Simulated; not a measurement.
# KI3: a trial structure relaxed, part 2 of 3

Aim: relax KI3 from this start, Ni3Sn (D0_19) type (P6_3/mmc, No. 194), and see where it ends.

DFT PBE, scalar-relativistic, plane waves, PAW.

### Step 3. Full relaxation

File input.yaml:

```yaml
crystal:
  lattice:
    - [7.8246324458, 0.0, 0.0]
    - [-3.9123162229, 6.7763304734, 0.0]
    - [0.0, 0.0, 6.2804748184]
  atoms:
    - { symbol: K, position: [0.3333333333, 0.6666666667, 0.25] }
    - { symbol: K, position: [0.6666666667, 0.3333333333, 0.75] }
    - { symbol: I, position: [0.833, 0.666, 0.25] }
    - { symbol: I, position: [0.167, 0.833, 0.75] }
    - { symbol: I, position: [0.334, 0.167, 0.25] }
    - { symbol: I, position: [0.167, 0.334, 0.75] }
    - { symbol: I, position: [0.833, 0.167, 0.25] }
    - { symbol: I, position: [0.666, 0.833, 0.75] }
basis:
  ecutwfc: 420
kpoints:
  mp_grid: { grid: [6, 6, 6] }
hamiltonian:
  xc: pbe
scf:
  occupations: { method: gaussian, width: 0.1 }
output:
  forces: true
  stress: true
  eigenvalues: true
relax:
  adjacent_minimum: "off"
  f_tol: 0.01
  max_steps: 80
  cell: { stress_tol: 0.05 }
```

Command:

```bash
$ dft run input.yaml --threads 1 --pin off --max-ram 2560MiB --backend cpu --events-out ev --progress --plain --runs-dir out
```

What it wrote:

```text
Warning: RAYON_NUM_THREADS=1 ignored (pool sized by the plan → 1); use --threads N
Engine: dft, aarch64-unknown-linux-gnu
Pseudopotentials: kind: paw
Pseudopotential: K, paw, valence charge 9, recommended cutoff 420 eV (normal), K.paw
Pseudopotential: I, paw, valence charge 17, recommended cutoff 420 eV (normal), I.paw
Functional definition: PBE
  parameter kappa = 0.804
  parameter beta = 0.06672455060314922
  exchange = pbe_x(kappa = kappa, mu = beta*pi^2/3)
  correlation = pbe_c(beta = beta)
Crystal: 8 atoms, lattice volume = 333.005 Å³
Basis set: ecut = 420 eV, 6495 PW (Γ), exchange–correlation on 108×108×90 points (8 copies of the dense FFT grid, shifted against one another)
Bands: 72, of which v1, the nominal top of the filled ones, is band 60 counted from 1 (59 counted from 0)
Symmetry: 24 space group operations
Space group: P63/mmc (ITA 194), of the structure as read, at distance tolerance 6.9e-5 Å
k-points: 28 of 216
Non-local potential: K, projectors of the file, l = 0: 3, l = 1: 2, l = 2: 2
Non-local potential: I, projectors of the file, l = 0: 2, l = 1: 2, l = 2: 2, l = 3: 2
PAW form: soft (Blöchl's): semilocal exchange-correlation on the pseudo side does not see the compensation charge
PAW one-centre angular grid: K, 110 points (default); XC on 64 Gauss nodes
PAW one-centre angular grid: I, 590 points (default); XC on 64 Gauss nodes
Initial density: superposition of atomic densities (neutral atoms: chi_scale 0, normalization atom), corrected by the library's trained network
Initial wavefunctions: pseudopotential atomic-orbital guess
Functional: x = pbe(κ = 0.804, μ = 0.2195149727645171), c = pbe(β = 0.06672455060314922)
SCF iter   1: F=—  HF=-48156.406136 eV  |F-HF|=—  |Δ(HF+E_count)|=         —  Δρ=1.44e-3  dr2=7.88e-3  ethr=1.77e-3  ⟨swp⟩=8.5  Hψ=8510  notcnv=0  defer=83
preconditioner: auto → LDOS  [metal: Δε(μ)=0.006 eV  Ē_g=11.176 eV  σ=0.100 eV  W_gap=0.04  n_scr=70 (ndim 8)  ℏωp=15.2 eV  f_vac=0.046  D(μ)=20.66/eV (n_scr^D=204)  β→1.0]
SCF iter   2: F=—  HF=-48156.404038 eV  |F-HF|=—  |Δ(HF+E_count)|=   2.10e-3  Δρ=1.26e-3  dr2=6.24e-3  ethr=6.57e-6  ⟨swp⟩=2.5  Hψ=4209  notcnv=0  defer=99
SCF iter   3: F=—  HF=-48156.402605 eV  |F-HF|=—  |Δ(HF+E_count)|=   1.43e-3  Δρ=1.54e-4  dr2=1.54e-4  ethr=5.20e-6  ⟨swp⟩=2.8  Hψ=3493  notcnv=0  defer=99
SCF iter   4: F=—  HF=-48156.402664 eV  |F-HF|=—  |Δ(HF+E_count)|=   5.90e-5  Δρ=8.52e-5  dr2=3.70e-5  ethr=1.29e-7  ⟨swp⟩=2.0  Hψ=3598  notcnv=0  defer=99
SCF iter   5: F=—  HF=-48156.402747 eV  |F-HF|=—  |Δ(HF+E_count)|=   8.35e-5  Δρ=3.09e-5  dr2=3.42e-6  ethr=3.09e-8  ⟨swp⟩=2.0  Hψ=3613  notcnv=0  defer=99
SCF iter   6: F=—  HF=-48156.402748 eV  |F-HF|=—  |Δ(HF+E_count)|=   3.07e-7  Δρ=9.45e-6  dr2=6.61e-7  ethr=2.85e-9  ⟨swp⟩=2.0  Hψ=3637  notcnv=0  defer=99
SCF iter   7: F=-48156.402747 eV  HF=-48156.402747 eV  |F-HF|=2.77e-8  |Δ(HF+E_count)|=   1.59e-7  Δρ=3.10e-6  dr2=3.33e-8  ethr=8.33e-11  ⟨swp⟩=14.2  Hψ=11503  notcnv=0
SCF 1 converged in 7 iterations: F = -48156.402747 eV  dr2 = 3.33e-8
relax step   1: F+E_penalty+E_count = -48156.40274739 eV  Δ(F+E_penalty+E_count) = +0.000e0 eV  max|allowed force component| = 1.330e-1 eV/Å  Δτ_max = 0.0000 Å  P = -0.533 GPa  Ω = 333.005 Å³  (7 SCF iters, dr2 threshold 1.00e-7 eV, accepted)
Crystal: 8 atoms, lattice volume = 327.437 Å³
Basis set: ecut = 420 eV, 6423 PW (Γ), exchange–correlation on 108×108×90 points (8 copies of the dense FFT grid, shifted against one another)
Initial density: handed on by an earlier stage of this run
Initial wavefunctions: those handed on with the density
iter 1 solved again at ethr=3.48e-5 eV; its pass at ethr=3.10e-3 eV (dr2=4.17e-2 eV) is discarded
SCF iter   1: F=—  HF=-48156.489437 eV  |F-HF|=—  |Δ(HF+E_count)|=         —  Δρ=3.11e-3  dr2=3.85e-2  ethr=3.48e-5  ⟨swp⟩=3.5  Hψ=9557  notcnv=0
preconditioner: auto → LDOS  [metal: Δε(μ)=0.017 eV  Ē_g=11.200 eV  σ=0.100 eV  W_gap=0.09  n_scr=70 (ndim 8)  ℏωp=15.4 eV  f_vac=0.037  D(μ)=19.27/eV (n_scr^D=192)  β→1.0]
SCF iter   2: F=—  HF=-48156.482600 eV  |F-HF|=—  |Δ(HF+E_count)|=   6.84e-3  Δρ=2.54e-3  dr2=1.94e-2  ethr=3.21e-5  ⟨swp⟩=2.0  Hψ=2676  notcnv=0
SCF iter   3: F=—  HF=-48156.478688 eV  |F-HF|=—  |Δ(HF+E_count)|=   3.91e-3  Δρ=1.79e-4  dr2=2.10e-4  ethr=1.62e-5  ⟨swp⟩=2.0  Hψ=2590  notcnv=0
SCF iter   4: F=—  HF=-48156.478808 eV  |F-HF|=—  |Δ(HF+E_count)|=   1.19e-4  Δρ=7.68e-5  dr2=2.77e-5  ethr=1.75e-7  ⟨swp⟩=2.0  Hψ=2864  notcnv=0
SCF iter   5: F=—  HF=-48156.478804 eV  |F-HF|=—  |Δ(HF+E_count)|=   3.87e-6  Δρ=2.47e-5  dr2=2.02e-6  ethr=2.31e-8  ⟨swp⟩=2.6  Hψ=4217  notcnv=0
SCF iter   6: F=-48156.478804 eV  HF=-48156.478804 eV  |F-HF|=1.99e-8  |Δ(HF+E_count)|=   1.67e-7  Δρ=7.41e-6  dr2=2.33e-7  ethr=6.67e-10  ⟨swp⟩=12.3  Hψ=10400  notcnv=0
SCF 2 converged in 6 iterations: F = -48156.478804 eV  dr2 = 2.33e-7
relax step   2: F+E_penalty+E_count = -48156.47880400 eV  Δ(F+E_penalty+E_count) = -7.606e-2 eV  max|allowed force component| = 1.090e-1 eV/Å  Δτ_max = 0.0271 Å  P = -0.375 GPa  Ω = 327.437 Å³  energy of the carried Pulay correction = +4.185e-4 eV  (6 SCF iters, dr2 threshold 8.00e-7 eV, accepted)
Crystal: 8 atoms, lattice volume = 323.527 Å³
Basis set: ecut = 420 eV, 6351 PW (Γ), exchange–correlation on 108×108×90 points (8 copies of the dense FFT grid, shifted against one another)
iter 1 solved again at ethr=5.12e-5 eV; its pass at ethr=3.10e-3 eV (dr2=6.14e-2 eV) is discarded
SCF iter   1: F=—  HF=-48156.597877 eV  |F-HF|=—  |Δ(HF+E_count)|=         —  Δρ=3.78e-3  dr2=5.61e-2  ethr=5.12e-5  ⟨swp⟩=3.4  Hψ=9614  notcnv=0
preconditioner: auto → LDOS  [metal: Δε(μ)=0.010 eV  Ē_g=11.263 eV  σ=0.100 eV  W_gap=0.06  n_scr=70 (ndim 8)  ℏωp=15.4 eV  f_vac=0.034  D(μ)=16.41/eV (n_scr^D=150)  β→1.0]
SCF iter   2: F=—  HF=-48156.587155 eV  |F-HF|=—  |Δ(HF+E_count)|=   1.07e-2  Δρ=2.97e-3  dr2=2.59e-2  ethr=4.68e-5  ⟨swp⟩=2.1  Hψ=2797  notcnv=0
SCF iter   3: F=—  HF=-48156.582034 eV  |F-HF|=—  |Δ(HF+E_count)|=   5.12e-3  Δρ=1.90e-4  dr2=2.08e-4  ethr=2.16e-5  ⟨swp⟩=2.0  Hψ=2603  notcnv=0
SCF iter   4: F=—  HF=-48156.582200 eV  |F-HF|=—  |Δ(HF+E_count)|=   1.66e-4  Δρ=6.02e-5  dr2=2.04e-5  ethr=1.74e-7  ⟨swp⟩=2.0  Hψ=2854  notcnv=0
SCF iter   5: F=—  HF=-48156.582199 eV  |F-HF|=—  |Δ(HF+E_count)|=   9.17e-7  Δρ=2.31e-5  dr2=1.62e-6  ethr=1.70e-8  ⟨swp⟩=3.4  Hψ=4362  notcnv=0
SCF iter   6: F=-48156.582199 eV  HF=-48156.582199 eV  |F-HF|=3.65e-9  |Δ(HF+E_count)|=   1.07e-7  Δρ=6.41e-6  dr2=1.60e-7  ethr=6.67e-10  ⟨swp⟩=11.5  Hψ=10223  notcnv=0
SCF 3 converged in 6 iterations: F = -48156.582199 eV  dr2 = 1.60e-7
relax step   3: F+E_penalty+E_count = -48156.58219930 eV  Δ(F+E_penalty+E_count) = -1.034e-1 eV  max|allowed force component| = 8.083e-2 eV/Å  Δτ_max = 0.0217 Å  P = -0.260 GPa  Ω = 323.527 Å³  energy of the carried Pulay correction = +7.166e-4 eV  (6 SCF iters, dr2 threshold 8.00e-7 eV, accepted)
[... from here on, the SCF cycles and remarks between the steps are left out ...]
relax step   4: F+E_penalty+E_count = -48156.91779085 eV  Δ(F+E_penalty+E_count) = -3.356e-1 eV  max|allowed force component| = 2.326e-1 eV/Å  Δτ_max = 0.0703 Å  P = +0.562 GPa  Ω = 310.247 Å³  energy of the carried Pulay correction = +1.756e-3 eV  (6 SCF iters, dr2 threshold 8.00e-7 eV, accepted)
relax step   5: F+E_penalty+E_count = -48157.18497759 eV  Δ(F+E_penalty+E_count) = -2.672e-1 eV  max|allowed force component| = 1.295e-1 eV/Å  Δτ_max = 0.0620 Å  P = +0.525 GPa  Ω = 311.522 Å³  energy of the carried Pulay correction = +1.654e-3 eV  (6 SCF iters, dr2 threshold 8.00e-7 eV, accepted)
relax step   6: F+E_penalty+E_count = -48157.31650697 eV  Δ(F+E_penalty+E_count) = -1.315e-1 eV  max|allowed force component| = 1.387e-2 eV/Å  Δτ_max = 0.0477 Å  P = +0.360 GPa  Ω = 318.462 Å³  energy of the carried Pulay correction = +1.108e-3 eV  (6 SCF iters, dr2 threshold 8.00e-7 eV, accepted)
relax step   7: F+E_penalty+E_count = -48157.33139283 eV  Δ(F+E_penalty+E_count) = -1.489e-2 eV  max|allowed force component| = 2.534e-2 eV/Å  Δτ_max = 0.0023 Å  P = -0.235 GPa  Ω = 332.249 Å³  energy of the carried Pulay correction = +5.644e-5 eV  (6 SCF iters, dr2 threshold 8.00e-7 eV, accepted)
relax step   8: F+E_penalty+E_count = -48157.33992912 eV  Δ(F+E_penalty+E_count) = -8.536e-3 eV  max|allowed force component| = 1.853e-2 eV/Å  Δτ_max = 0.0072 Å  P = -0.031 GPa  Ω = 327.472 Å³  energy of the carried Pulay correction = +4.158e-4 eV  (5 SCF iters, dr2 threshold 7.86e-7 eV, accepted)
relax step   9: F+E_penalty+E_count = -48157.34035464 eV  Δ(F+E_penalty+E_count) = -4.255e-4 eV  max|allowed force component| = 9.087e-4 eV/Å  Δτ_max = 0.0034 Å  P = -0.000 GPa  Ω = 327.167 Å³  energy of the carried Pulay correction = +4.390e-4 eV  (5 SCF iters, dr2 threshold 2.14e-8 eV, accepted)
relax step  10: F+E_penalty+E_count = -48157.39016957 eV  Δ(F+E_penalty+E_count) = -4.981e-2 eV  max|allowed force component| = 8.646e-4 eV/Å  Δτ_max = 0.0000 Å  P = +0.288 GPa  Ω = 327.167 Å³  stress off target by 8.10e-1 GPa  SCF on the basis re-selected at this cell (its energy is not comparable with the rows above)  (8 SCF iters)
relax step  11: F+E_penalty+E_count = -48157.41978504 eV  Δ(F+E_penalty+E_count) = -2.962e-2 eV  max|allowed force component| = 2.743e-3 eV/Å  Δτ_max = 0.0034 Å  P = +0.205 GPa  Ω = 333.621 Å³  energy of the carried Pulay correction = -4.431e-4 eV  (5 SCF iters, dr2 threshold 8.00e-7 eV, accepted)
relax step  12: F+E_penalty+E_count = -48157.44805244 eV  Δ(F+E_penalty+E_count) = -2.827e-2 eV  max|allowed force component| = 4.975e-3 eV/Å  Δτ_max = 0.0043 Å  P = +0.077 GPa  Ω = 346.095 Å³  energy of the carried Pulay correction = -1.277e-3 eV  (6 SCF iters, dr2 threshold 7.44e-7 eV, accepted)
relax step  13: F+E_penalty+E_count = -48157.45274528 eV  Δ(F+E_penalty+E_count) = -4.693e-3 eV  max|allowed force component| = 2.164e-3 eV/Å  Δτ_max = 0.0012 Å  P = -0.017 GPa  Ω = 355.623 Å³  energy of the carried Pulay correction = -1.895e-3 eV  (6 SCF iters, dr2 threshold 8.96e-8 eV, accepted)
Basis set: ecut = 420 eV, 6945 PW (Γ), exchange–correlation on 96×96×120 points (8 copies of the dense FFT grid, shifted against one another)
iter 1 solved again at ethr=3.80e-7 eV; its pass at ethr=3.10e-3 eV (dr2=4.56e-4 eV) is discarded
SCF iter   1: F=—  HF=-48157.336506 eV  |F-HF|=—  |Δ(HF+E_count)|=         —  Δρ=1.06e-3  dr2=1.02e-4  ethr=3.80e-7  ⟨swp⟩=3.8  Hψ=13986  notcnv=0
preconditioner: auto → LDOS  [metal: Δε(μ)=0.107 eV  Ē_g=11.205 eV  σ=0.100 eV  W_gap=0.45  n_scr=70 (ndim 8)  ℏωp=14.7 eV  f_vac=0.167  D(μ)=9.04/eV (n_scr^D=58)  β→1.0]
SCF iter   2: F=—  HF=-48157.455224 eV  |F-HF|=—  |Δ(HF+E_count)|=   1.19e-1  Δρ=4.70e-5  dr2=1.04e-5  ethr=8.54e-8  ⟨swp⟩=2.0  Hψ=3084  notcnv=0
SCF iter   3: F=—  HF=-48157.455328 eV  |F-HF|=—  |Δ(HF+E_count)|=   1.04e-4  Δρ=1.72e-5  dr2=8.68e-7  ethr=8.65e-9  ⟨swp⟩=2.0  Hψ=2856  notcnv=0
SCF iter   4: F=—  HF=-48157.455333 eV  |F-HF|=—  |Δ(HF+E_count)|=   5.26e-6  Δρ=8.08e-6  dr2=2.10e-7  ethr=7.23e-10  ⟨swp⟩=2.4  Hψ=3725  notcnv=0
SCF iter   5: F=—  HF=-48157.455333 eV  |F-HF|=—  |Δ(HF+E_count)|=   7.63e-9  Δρ=1.32e-6  dr2=4.77e-9  ethr=1.75e-10  ⟨swp⟩=2.5  Hψ=3907  notcnv=0
SCF iter   6: F=—  HF=-48157.455333 eV  |F-HF|=—  |Δ(HF+E_count)|=   1.12e-8  Δρ=6.79e-7  dr2=1.66e-9  ethr=3.97e-12  ⟨swp⟩=2.0  Hψ=3712  notcnv=0
SCF iter   7: F=—  HF=-48157.455333 eV  |F-HF|=—  |Δ(HF+E_count)|=  2.84e-10  Δρ=1.54e-7  dr2=8.66e-11  ethr=1.38e-12  ⟨swp⟩=2.0  Hψ=3701  notcnv=0
SCF iter   8: F=-48157.455333 eV  HF=-48157.455333 eV  |F-HF|=1.46e-11  |Δ(HF+E_count)|=  9.46e-11  Δρ=2.88e-8  dr2=2.34e-12  ethr=1.00e-12  ⟨swp⟩=9.8  Hψ=8774  notcnv=0
SCF 14 converged in 8 iterations: F = -48157.455333 eV  dr2 = 2.34e-12
relax step  14: F+E_penalty+E_count = -48157.45533342 eV  Δ(F+E_penalty+E_count) = -2.588e-3 eV  max|allowed force component| = 2.134e-3 eV/Å  Δτ_max = 0.0000 Å  P = -0.008 GPa  Ω = 355.623 Å³  stress off target by 2.47e-2 GPa  SCF on the basis re-selected at this cell (its energy is not comparable with the rows above)  (8 SCF iters)
basis re-selected at this cell: Δ(F+E_penalty+E_count) = -2.588e-3 eV, ΔP = +0.010 GPa vs the last step (what re-selecting the basis moved, of the pressure what is left beyond the Pulay correction that the steps carried, after the strain that the cell walked since its last selection, with what the two solves' SCF thresholds leave and, on support functions, any second-order correction that the steps lacked; it is no measure of the basis error at this ecutwfc). The dense FFT grid was sized anew with the basis: this SCF ran on 48×48×60 points, the steps before it on 48×48×54, so part of this shift can come from that change (see relax.cell in the input reference). This SCF's stress stands 2.47e-2 GPa from its target on what of the cell is left free (relax.cell.stress_tol is 5.00e-2 GPa) and its largest allowed force component is 2.13e-3 eV/Å (relax.f_tol is 1.00e-2 eV/Å): within both
SCF converged after 8 iterations
Free energy (F): -48157.455333 eV
Harris-Foulkes:  -48157.455333 eV  (|F-HF|=1.46e-11)
Internal energy: -48157.410115 eV  (E = F + TS)
E sigma→0 (E₀):  -48157.432724 eV
Entropy (-TS):   -0.045219 eV (-5.652 meV/atom)
Fermi energy:    4.107436 eV
--- Per-component energies (eV) ---
  E_band       = -2670.804061
  E_kinetic    = 1636.990050
  E_local      = -14263.087531  (includes V_loc(G=0)·N_el)
  E_nonlocal   = -524.739550
  E_hartree    = 7061.330310
  E_xc         = -1036.487494
  E_vxc        = -1097.938222  (∫ρ·V_xc dr)
  E_paw        = -30454.001847  (= ΣΔE_a)
  E_vpaw       = -2544.689445  (= ΣTr[D̂ρ^β])
  E_aug_tail   = -0.000080  (compensation charges beyond the density's cutoff)
  E_ewald      = -10577.413973
  E_smearing   = -0.045219  (= −TS)
  E_closure    = -0.000000  (closes the sum)
  Σ components = -48157.455333   (vs F -48157.455333, Δ=0.00e0)
--- Forces (eV/Å), atoms counted from 1 ---
  atom   1  K     -0.00000000    -0.00000000     0.00000000
  atom   2  K     -0.00000000     0.00000000     0.00000000
  atom   3  I      0.00000000    -0.00213393     0.00000000
  atom   4  I      0.00184803    -0.00106696     0.00000000
  atom   5  I      0.00184803     0.00106696     0.00000000
  atom   6  I      0.00000000     0.00213393     0.00000000
  atom   7  I     -0.00184803     0.00106696     0.00000000
  atom   8  I     -0.00184803    -0.00106696     0.00000000
  max |Σ_I F_I| component: 6.51e-19 eV/Å
--- Stress (GPa, compression-positive) ---
       -0.023882      -0.000000       0.000000
       -0.000000      -0.023882       0.000000
        0.000000       0.000000       0.024681
  P = ⅓ Tr σ = -0.0077 GPa (-0.077 kbar)
--- Band table (eV; the first three rows and the last of 28) ---
  k-point 0: bands = ["-40.6162", "-40.6161", "-40.6102", "-40.6102", "-40.6102", "-40.6102", "-40.5796", "-40.5796", "-40.5796", "-40.5796", "-40.5721", "-40.5721", "-40.5164", "-40.5164", "-40.5143", "-40.5143", "-40.5143", "-40.5143", "-40.3695", "-40.3695", "-40.3694", "-40.3694", "-40.3687", "-40.3686", "-40.3660", "-40.3659", "-40.3642", "-40.3642", "-40.3642", "-40.3642", "-25.8176", "-25.8174", "-9.3269", "-9.3215", "-9.3198", "-9.3198", "-9.3173", "-9.3173", "-8.6292", "-8.4884", "-7.5143", "-7.5143", "-7.4499", "-7.4499", "-0.2616", "-0.1217", "1.0634", "1.0634", "1.0883", "1.1807", "1.1807", "2.4811", "2.6189", "2.6189", "3.1844", "3.1844", "3.8236", "4.0045", "4.6342", "4.6342", "4.6672", "4.6672", "7.2875", "8.0479", "8.8390", "9.1076", "9.1076", "9.3376", "9.8198", "9.8198", "10.0731", "10.0731"]
  k-point 1: bands = ["-40.6162", "-40.6161", "-40.6102", "-40.6102", "-40.6102", "-40.6102", "-40.5796", "-40.5796", "-40.5796", "-40.5796", "-40.5721", "-40.5721", "-40.5164", "-40.5164", "-40.5143", "-40.5143", "-40.5143", "-40.5143", "-40.3695", "-40.3695", "-40.3694", "-40.3694", "-40.3687", "-40.3686", "-40.3659", "-40.3659", "-40.3642", "-40.3642", "-40.3642", "-40.3642", "-25.8176", "-25.8174", "-9.3270", "-9.3223", "-9.3196", "-9.3196", "-9.3174", "-9.3174", "-8.6195", "-8.4976", "-7.5101", "-7.5101", "-7.4543", "-7.4543", "-0.2529", "-0.1327", "1.0627", "1.0627", "1.1633", "1.1649", "1.1649", "2.3550", "2.6718", "2.6718", "3.1645", "3.1645", "3.8353", "3.9918", "4.6369", "4.6369", "4.6650", "4.6650", "7.4627", "7.9771", "9.0328", "9.0328", "9.0392", "9.2429", "9.8154", "9.8154", "10.0283", "10.1249"]
  k-point 2: bands = ["-40.6162", "-40.6161", "-40.6102", "-40.6102", "-40.6102", "-40.6102", "-40.5796", "-40.5796", "-40.5796", "-40.5796", "-40.5721", "-40.5721", "-40.5164", "-40.5164", "-40.5143", "-40.5143", "-40.5143", "-40.5143", "-40.3695", "-40.3695", "-40.3695", "-40.3695", "-40.3687", "-40.3686", "-40.3659", "-40.3659", "-40.3642", "-40.3642", "-40.3642", "-40.3642", "-25.8176", "-25.8175", "-9.3268", "-9.3242", "-9.3191", "-9.3191", "-9.3178", "-9.3178", "-8.5932", "-8.5229", "-7.4985", "-7.4985", "-7.4663", "-7.4663", "-0.2289", "-0.1607", "1.0679", "1.0679", "1.1275", "1.1275", "1.3752", "2.0481", "2.8064", "2.8064", "3.0946", "3.0946", "3.8673", "3.9577", "4.6435", "4.6435", "4.6592", "4.6592", "7.7979", "7.9118", "8.9901", "8.9901", "9.2086", "9.4299", "9.5559", "9.5559", "9.9562", "10.0255"]
  k-point 27: bands = ["-40.6132", "-40.6132", "-40.6130", "-40.6130", "-40.6100", "-40.6100", "-40.5798", "-40.5798", "-40.5760", "-40.5760", "-40.5758", "-40.5758", "-40.5154", "-40.5154", "-40.5153", "-40.5153", "-40.5143", "-40.5143", "-40.3695", "-40.3695", "-40.3691", "-40.3691", "-40.3690", "-40.3690", "-40.3651", "-40.3651", "-40.3650", "-40.3650", "-40.3642", "-40.3642", "-25.8175", "-25.8175", "-9.3725", "-9.3725", "-9.3692", "-9.3692", "-9.3228", "-9.3228", "-8.0156", "-8.0156", "-7.9917", "-7.9917", "-7.4988", "-7.4988", "1.2176", "1.2176", "1.2436", "1.2436", "1.2641", "1.2641", "2.2433", "2.2433", "2.3019", "2.3019", "2.6615", "2.6615", "2.8592", "2.8592", "3.0832", "3.0832", "3.7067", "3.7067", "9.0435", "9.0435", "9.5624", "9.5624", "10.2862", "10.2862", "10.3132", "10.3132", "10.6211", "10.6211"]
--- Relaxed structure (12 steps of the walk, 12 accepted, 2 SCFs on fresh bases) ---
  F+E_penalty+E_count = -48157.45533342 eV   max|allowed force component| = 2.134e-3 eV/Å   (the final SCF, on the basis selected at the relaxed cell)
  cell:  # Å, volume = 355.6232 Å³
    - [7.0579555459600645, 2.2647287735287226e-36, 0.0]
    - [-3.5289777729800322, 6.112368801582683, 0.0]
    - [0.0, 0.0, 8.243309023997366]
  atoms:
    - { symbol: K, position: [0.3333333333333333, 0.6666666666666667, 0.25] }
    - { symbol: K, position: [0.6666666666666667, 0.3333333333333333, 0.75] }
    - { symbol: I, position: [0.8330674515040559, 0.666134903008112, 0.25] }
    - { symbol: I, position: [0.1669325484959442, 0.833067451504056, 0.75] }
    - { symbol: I, position: [0.33386509699188827, 0.16693254849594408, 0.25] }
    - { symbol: I, position: [0.16693254849594408, 0.33386509699188816, 0.75] }
    - { symbol: I, position: [0.8330674515040558, 0.16693254849594408, 0.25] }
    - { symbol: I, position: [0.666134903008112, 0.8330674515040559, 0.75] }
```

It took 8 min on 1 thread of Arm Neoverse V2, shared host; peak memory 0.84 GiB.

Relaxation path:

| step | E - E(step 1) (eV/cell) | largest force component (eV/Å) | pressure (GPa) | volume (Å³) |
| --- | --- | --- | --- | --- |
| 1 | 0.0000 | 0.1330 | -0.53 | 333.01 |
| 2 | -0.0761 | 0.1090 | -0.37 | 327.44 |
| 3 | -0.1795 | 0.0808 | -0.26 | 323.53 |
| 4 | -0.5150 | 0.2326 | 0.56 | 310.25 |
| 5 | -0.7822 | 0.1295 | 0.52 | 311.52 |
| 6 | -0.9138 | 0.0139 | 0.36 | 318.46 |
| 7 | -0.9286 | 0.0253 | -0.24 | 332.25 |
| 8 | -0.9372 | 0.0185 | -0.03 | 327.47 |
| 9 | -0.9376 | 0.0009 | 0.00 | 327.17 |
| 10 | -0.9874 | 0.0009 | 0.29 | 327.17 |
| 11 | -1.0170 | 0.0027 | 0.20 | 333.62 |
| 12 | -1.0453 | 0.0050 | 0.08 | 346.09 |
| 13 | -1.0500 | 0.0022 | -0.02 | 355.62 |
| 14 | -1.0526 | 0.0021 | -0.01 | 355.62 |

Step 1 is the start. Steps 10, 14 each repeat the geometry before them on a plane-wave basis chosen anew, so the energy can jump there without any move.

|  | before | after | change |
| --- | --- | --- | --- |
| a (Å) | 7.825 | 7.058 | -9.8 % |
| b (Å) | 7.825 | 7.058 | -9.8 % |
| c (Å) | 6.280 | 8.243 | +31.3 % |
| volume (Å³/atom) | 41.63 | 44.45 | +6.8 % |
| shortest distance (Å) | 3.866 | 3.523 | -8.9 % |
| space group (0.01 Å) | P6_3/mmc | P6_3/mmc | same |

The run keeps the 24 symmetry operations of the start, so it could not have lowered the symmetry.

(Continued in part 3 of 3.)
